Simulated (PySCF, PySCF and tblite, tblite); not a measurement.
# C7H8F2: conformers and averaged spectra

Which conformers does C7H8F2 (`FCC1=CC(F)=CCC1`) populate, and what do their averaged NMR parameters look like?

Programs: PySCF 2.14.0 with density-fitted response routines of our own, and tblite 0.8.0. All values are computed, except where a source is named. Atoms count from 0 throughout.

## Step 1: The molecule as given

17 atoms, charge 0, multiplicity 1; geometry from: MMFF94s geometry.

Bonds of the start (Å): C1–C2 1.51, C1–H10 1.09, C1–H9 1.11, C2–C3 1.35, C2–C8 1.51, C3–C4 1.44, C3–H11 1.08, C4–C6 1.33, C4–F5 1.35, C6–C7 1.50, C6–H12 1.08, C7–C8 1.55, C7–H13 1.10, C7–H14 1.09, C8–H15 1.10, C8–H16 1.09, F0–C1 1.35.

## Step 2: GFN2-xTB relaxation, conformer 1

The job: settings as JSON, then the geometry in Å.

```
{"job": {"xc": "GFN2-xTB", "basis": "xTB", "kind": "relax"}, "charge": 0, "multiplicity": 1}
F     -2.888200     1.336700    -0.035800
C     -2.338300     0.105400    -0.095500
C     -0.825900     0.165900    -0.047200
C     -0.160700     1.338300     0.014600
C      1.274900     1.372100     0.038700
F      1.863600     2.583400     0.002000
C      2.023200     0.270300     0.088200
C      1.417200    -1.096300     0.152000
C     -0.102400    -1.157700    -0.125700
H     -2.716700    -0.468300     0.773300
H     -2.677600    -0.379100    -1.010400
H     -0.679900     2.282700     0.069200
H      3.098300     0.355700     0.129600
H      1.927200    -1.753700    -0.572900
H      1.607300    -1.512500     1.143500
H     -0.561600    -1.861200     0.591900
H     -0.267400    -1.569800    -1.125700
```

On the command line:

```
$ OMP_NUM_THREADS=1 python ens_run.py task.json out
```

One launch serves the whole session.

Log:

```text
step      E/eV     max force
  0    -775.50520    1.072
  1    -775.52806    0.538
  2    -775.53417    0.151
  3    -775.53706    0.139
  4    -775.54108    0.092
  5    -775.54203    0.083
  6    -775.54345    0.074
  7    -775.54420    0.076
  8    -775.54484    0.063
  9    -775.54525    0.049
 10    -775.54569    0.053
 11    -775.54633    0.065
 12    -775.54706    0.078
 13    -775.54784    0.081
 14    -775.54865    0.082
 15    -775.54968    0.080
 16    -775.55098    0.094
 17    -775.55226    0.086
 18    -775.55332    0.096
 19    -775.55434    0.099
 20    -775.55582    0.104
 21    -775.55815    0.162
 22    -775.56110    0.165
 23    -775.56397    0.127
 24    -775.56676    0.116
 25    -775.56984    0.146
 26    -775.57355    0.214
 27    -775.57738    0.205
 28    -775.57994    0.177
 29    -775.58365    0.193
 30    -775.58717    0.142
 31    -775.59206    0.151
 32    -775.59476    0.114
 33    -775.59689    0.084
 34    -775.59786    0.076
 35    -775.59856    0.074
 36    -775.59913    0.072
 37    -775.59965    0.062
 38    -775.60013    0.040
 39    -775.60042    0.035
 40    -775.60042    0.035
 41    -775.60055    0.033
 42    -775.60078    0.034
 43    -775.60090    0.048
 44    -775.60113    0.033
 45    -775.60132    0.038
 46    -775.60153    0.045
 47    -775.60181    0.043
 48    -775.60219    0.053
 49    -775.60256    0.057
 50    -775.60281    0.041
 51    -775.60299    0.032
 52    -775.60315    0.033
 53    -775.60330    0.029
 54    -775.60340    0.026
 55    -775.60349    0.023
 56    -775.60357    0.026
 57    -775.60366    0.026
 58    -775.60373    0.025
 59    -775.60380    0.026
 60    -775.60388    0.027
 61    -775.60397    0.026
 62    -775.60406    0.022
 63    -775.60411    0.019
 64    -775.60415    0.018
 65    -775.60419    0.014
 66    -775.60422    0.012
 67    -775.60425    0.011
 68    -775.60427    0.010
 69    -775.60429    0.012
 70    -775.60431    0.011
 71    -775.60433    0.011
 72    -775.60434    0.009
 73    -775.60436    0.010
 74    -775.60438    0.010
 75    -775.60439    0.009
 76    -775.60440    0.010
 77    -775.60442    0.011
 78    -775.60443    0.010
 79    -775.60445    0.009
 80    -775.60446    0.009
 81    -775.60447    0.009
 82    -775.60448    0.011
 83    -775.60450    0.010
 84    -775.60452    0.011
 85    -775.60454    0.011
 86    -775.60456    0.014
 87    -775.60459    0.014
 88    -775.60461    0.015
 89    -775.60464    0.013
 90    -775.60466    0.012
 91    -775.60468    0.010
 92    -775.60469    0.009
 93    -775.60471    0.007
 94    -775.60471    0.005
 95    -775.60472    0.005
 96    -775.60472    0.004
```

Gain 0.100 eV; displacement 0.28 Å root mean square.

**GFN2-xTB relaxation, conformer 2**

The job: settings as JSON, then the geometry in Å.

```
{"job": {"xc": "GFN2-xTB", "basis": "xTB", "kind": "relax"}, "charge": 0, "multiplicity": 1}
F      2.691200    -0.320400    -1.332200
C      2.312700     0.261900    -0.162900
C      0.836000     0.230300     0.000300
C      0.097500     1.357100     0.173500
C     -1.329700     1.299100     0.355200
F     -1.970200     2.451800     0.637100
C     -2.026300     0.175200     0.190800
C     -1.359700    -1.123800    -0.150700
C      0.179400    -1.133200    -0.052300
H      2.789300    -0.305600     0.660800
H      2.716400     1.273500    -0.146700
H      0.550600     2.330800     0.225200
H     -3.110900     0.193500     0.315100
H     -1.759100    -1.920100     0.489800
H     -1.661700    -1.383900    -1.177000
H      0.569400    -1.698400    -0.890400
H      0.468000    -1.675800     0.854400
```

Log:

```text
step      E/eV     max force
  0    -775.48705    1.682
  1    -775.52107    1.086
  2    -775.53420    0.218
  3    -775.53926    0.183
  4    -775.54491    0.176
  5    -775.54660    0.130
  6    -775.54840    0.108
  7    -775.54959    0.081
  8    -775.55026    0.064
  9    -775.55066    0.057
 10    -775.55095    0.054
 11    -775.55122    0.043
 12    -775.55161    0.059
 13    -775.55218    0.077
 14    -775.55297    0.091
 15    -775.55396    0.108
 16    -775.55524    0.104
 17    -775.55689    0.116
 18    -775.55874    0.117
 19    -775.56054    0.114
 20    -775.56234    0.115
 21    -775.56465    0.142
 22    -775.56808    0.182
 23    -775.57195    0.186
 24    -775.57513    0.148
 25    -775.57757    0.155
 26    -775.57921    0.151
 27    -775.58113    0.155
 28    -775.58293    0.117
 29    -775.58548    0.106
 30    -775.58675    0.114
 31    -775.58930    0.101
 32    -775.59080    0.087
 33    -775.59185    0.069
 34    -775.59249    0.063
 35    -775.59318    0.074
 36    -775.59385    0.075
 37    -775.59432    0.056
 38    -775.59460    0.043
 39    -775.59483    0.040
 40    -775.59517    0.050
 41    -775.59558    0.059
 42    -775.59603    0.055
 43    -775.59641    0.054
 44    -775.59675    0.048
 45    -775.59711    0.053
 46    -775.59752    0.050
 47    -775.59793    0.045
 48    -775.59831    0.041
 49    -775.59867    0.046
 50    -775.59901    0.042
 51    -775.59930    0.044
 52    -775.59950    0.031
 53    -775.59950    0.031
 54    -775.59957    0.026
 55    -775.59973    0.029
 56    -775.59976    0.025
 57    -775.59982    0.022
 58    -775.59989    0.019
 59    -775.59993    0.018
 60    -775.59998    0.024
 61    -775.60003    0.025
 62    -775.60008    0.019
 63    -775.60011    0.013
 64    -775.60014    0.010
 65    -775.60016    0.010
 66    -775.60018    0.009
 67    -775.60019    0.008
 68    -775.60020    0.009
 69    -775.60021    0.006
 70    -775.60022    0.007
 71    -775.60022    0.007
 72    -775.60023    0.006
 73    -775.60024    0.006
 74    -775.60024    0.007
 75    -775.60025    0.007
 76    -775.60026    0.006
 77    -775.60026    0.006
 78    -775.60027    0.007
 79    -775.60027    0.007
 80    -775.60028    0.008
 81    -775.60029    0.008
 82    -775.60030    0.009
 83    -775.60032    0.008
 84    -775.60033    0.007
 85    -775.60034    0.007
 86    -775.60034    0.006
 87    -775.60035    0.006
 88    -775.60035    0.006
 89    -775.60036    0.005
 90    -775.60036    0.004
```

Relaxing gained 0.113 eV and moved the atoms by 0.26 Å on average (rms).

## Step 3: GFN2-xTB relaxation, conformer 3

The job: settings as JSON, then the geometry in Å.

```
{"job": {"xc": "GFN2-xTB", "basis": "xTB", "kind": "relax"}, "charge": 0, "multiplicity": 1}
F      2.750200    -0.435800    -1.233900
C      2.306600     0.301900    -0.178100
C      0.825500     0.249800    -0.074500
C      0.056400     1.371200    -0.066300
C     -1.378100     1.295600     0.012400
F     -2.066800     2.455000    -0.075200
C     -2.031700     0.147100     0.161100
C     -1.309100    -1.163900     0.284300
C      0.199100    -1.128100    -0.039000
H      2.758300    -0.128800     0.738000
H      2.687100     1.314700    -0.294600
H      0.487600     2.354700    -0.100400
H     -3.120400     0.151200     0.238900
H     -1.449500    -1.542300     1.300000
H     -1.799300    -1.890800    -0.379300
H      0.355900    -1.598800    -1.003900
H      0.721200    -1.740800     0.700600
```

Log:

```text
step      E/eV     max force
  0    -775.48283    1.738
  1    -775.51258    1.170
  2    -775.52579    0.199
  3    -775.52992    0.165
  4    -775.53631    0.186
  5    -775.53802    0.140
  6    -775.53959    0.093
  7    -775.54047    0.069
  8    -775.54103    0.050
  9    -775.54151    0.047
 10    -775.54183    0.048
 11    -775.54207    0.048
 12    -775.54235    0.050
 13    -775.54275    0.065
 14    -775.54326    0.073
 15    -775.54382    0.064
 16    -775.54441    0.063
 17    -775.54503    0.062
 18    -775.54560    0.065
 19    -775.54614    0.070
 20    -775.54677    0.065
 21    -775.54777    0.097
 22    -775.54947    0.127
 23    -775.55204    0.141
 24    -775.55495    0.167
 25    -775.55777    0.146
 26    -775.56070    0.159
 27    -775.56388    0.193
 28    -775.56648    0.194
 29    -775.56994    0.140
 30    -775.57361    0.123
 31    -775.57727    0.147
 32    -775.58140    0.144
 33    -775.58409    0.103
 34    -775.58546    0.101
 35    -775.58621    0.066
 36    -775.58688    0.070
 37    -775.58743    0.051
 38    -775.58766    0.034
 39    -775.58766    0.034
 40    -775.58773    0.030
 41    -775.58795    0.023
 42    -775.58802    0.026
 43    -775.58822    0.033
 44    -775.58836    0.032
 45    -775.58849    0.025
 46    -775.58860    0.027
 47    -775.58878    0.039
 48    -775.58899    0.035
 49    -775.58921    0.036
 50    -775.58938    0.037
 51    -775.58953    0.040
 52    -775.58969    0.037
 53    -775.58986    0.029
 54    -775.58998    0.028
 55    -775.59006    0.024
 56    -775.59012    0.017
 57    -775.59017    0.015
 58    -775.59020    0.013
 59    -775.59022    0.013
 60    -775.59024    0.011
 61    -775.59026    0.008
 62    -775.59027    0.007
 63    -775.59027    0.008
 64    -775.59028    0.007
 65    -775.59029    0.007
 66    -775.59030    0.009
 67    -775.59031    0.008
 68    -775.59032    0.005
 69    -775.59032    0.007
 70    -775.59033    0.007
 71    -775.59034    0.006
 72    -775.59035    0.006
 73    -775.59035    0.007
 74    -775.59036    0.007
 75    -775.59037    0.007
 76    -775.59038    0.006
 77    -775.59038    0.005
 78    -775.59039    0.005
 79    -775.59039    0.006
 80    -775.59040    0.007
 81    -775.59041    0.007
 82    -775.59042    0.007
 83    -775.59042    0.006
 84    -775.59043    0.006
 85    -775.59043    0.006
 86    -775.59044    0.005
 87    -775.59044    0.005
 88    -775.59045    0.004
 89    -775.59045    0.004
 90    -775.59045    0.004
```

The energy fell by 0.108 eV, and the atoms moved 0.28 Å (root mean square).

## Step 4: Shieldings, conformer 1: PBE0/pcSseg-1

The job: settings as JSON, then the geometry in Å.

```
{"job": {"xc": "PBE0", "basis": "pcSseg-1", "kind": "nmr", "pop": true}, "charge": 0, "multiplicity": 1}
F     -2.915299     1.276128     0.120981
C     -2.302199     0.054944     0.029039
C     -0.811971     0.170926    -0.053451
C     -0.157288     1.329696     0.034954
C      1.287344     1.334397    -0.055672
F      1.869396     2.542614    -0.224377
C      2.020973     0.229546     0.044084
C      1.336024    -1.082056     0.290672
C     -0.062107    -1.106648    -0.328892
H     -2.600885    -0.515723     0.918777
H     -2.705238    -0.438974    -0.864980
H     -0.662627     2.271990     0.174059
H      3.097588     0.263747     0.016369
H      1.932785    -1.899703    -0.114577
H      1.265234    -1.235819     1.374420
H     -0.621243    -1.965742     0.045113
H      0.022513    -1.217294    -1.416429
```

Log:

```text
coarse grid: 14736 points
cycle   1  E = -470.5003404283  dE =  1.374e+00  |g| = 6.408e-01  |ddm| = 3.827e+00
cycle   2  E = -470.4524444838  dE =  4.790e-02  |g| = 8.585e-01  |ddm| = 1.294e+00
cycle   3  E = -470.5747843387  dE = -1.223e-01  |g| = 9.167e-02  |ddm| = 7.729e-01
cycle   4  E = -470.5762382760  dE = -1.454e-03  |g| = 4.903e-02  |ddm| = 1.373e-01
cycle   5  E = -470.5768060148  dE = -5.677e-04  |g| = 1.183e-02  |ddm| = 5.579e-02
cycle   6  E = -470.5768340120  dE = -2.800e-05  |g| = 4.631e-03  |ddm| = 1.374e-02
cycle   7  E = -470.5768387914  dE = -4.779e-06  |g| = 7.701e-04  |ddm| = 4.983e-03
final grid: 144640 points
cycle   8  E = -470.6442456144  dE = -5.045e-05  |g| = 8.978e-03  |ddm| = 4.137e-02
cycle   9  E = -470.6442341124  dE =  1.150e-05  |g| = 1.216e-02  |ddm| = 1.992e-02
cycle  10  E = -470.6442646048  dE = -3.049e-05  |g| = 1.355e-03  |ddm| = 1.172e-02
cycle  11  E = -470.6442649094  dE = -3.045e-07  |g| = 2.610e-04  |ddm| = 1.426e-03
cycle  12  E = -470.6442649188  dE = -9.402e-09  |g| = 1.262e-04  |ddm| = 3.208e-04
cycle  13  E = -470.6442649223  dE = -3.529e-09  |g| = 4.039e-05  |ddm| = 1.367e-04
cycle  14  E = -470.6442649227  dE = -3.758e-10  |g| = 9.971e-06  |ddm| = 4.238e-05
converged SCF energy = -470.6442649227

GIAO shielding tensors (ppm)
atom      isotropic    diamagn.    paramagn.     s11        s22        s33       span
  0 F      427.939     471.006     -43.067    402.435    421.982    459.402     56.967
  1 C       99.818     238.483    -138.666     68.774     78.929    151.749     82.975
  2 C       39.804     265.251    -225.447    -59.979     36.567    142.823    202.802
  3 C       65.927     250.909    -184.981    -33.475     70.194    161.063    194.537
  4 C       17.645     251.599    -233.953    -82.027     62.044     72.919    154.945
  5 F      290.075     476.084    -186.009    199.449    311.367    359.409    159.960
  6 C       81.560     259.274    -177.714     -2.580     91.767    155.494    158.074
  7 C      161.990     247.539     -85.549    151.735    163.556    170.679     18.944
  8 C      161.641     246.618     -84.978    149.811    166.068    169.043     19.232
  9 H       26.342      27.443      -1.100     21.895     27.416     29.716      7.821
 10 H       26.561      27.397      -0.837     22.187     27.936     29.559      7.373
 11 H       25.358      31.399      -6.041     22.941     24.260     28.874      5.933
 12 H       26.400      29.698      -3.298     23.694     27.063     28.443      4.750
 13 H       29.501      29.635      -0.133     24.955     27.730     35.818     10.863
 14 H       29.200      30.169      -0.969     24.581     27.671     35.347     10.766
 15 H       30.178      31.310      -1.131     25.818     29.641     35.075      9.256
 16 H       29.516      30.465      -0.948     25.096     27.960     35.492     10.396
```

Run time: 29 s. Hardware: 1 thread of Arm Neoverse V1, shared host.

In short: HOMO -6.36 eV, LUMO -0.96 eV; dipole 3.36 D.

[end of part 1 of 2]
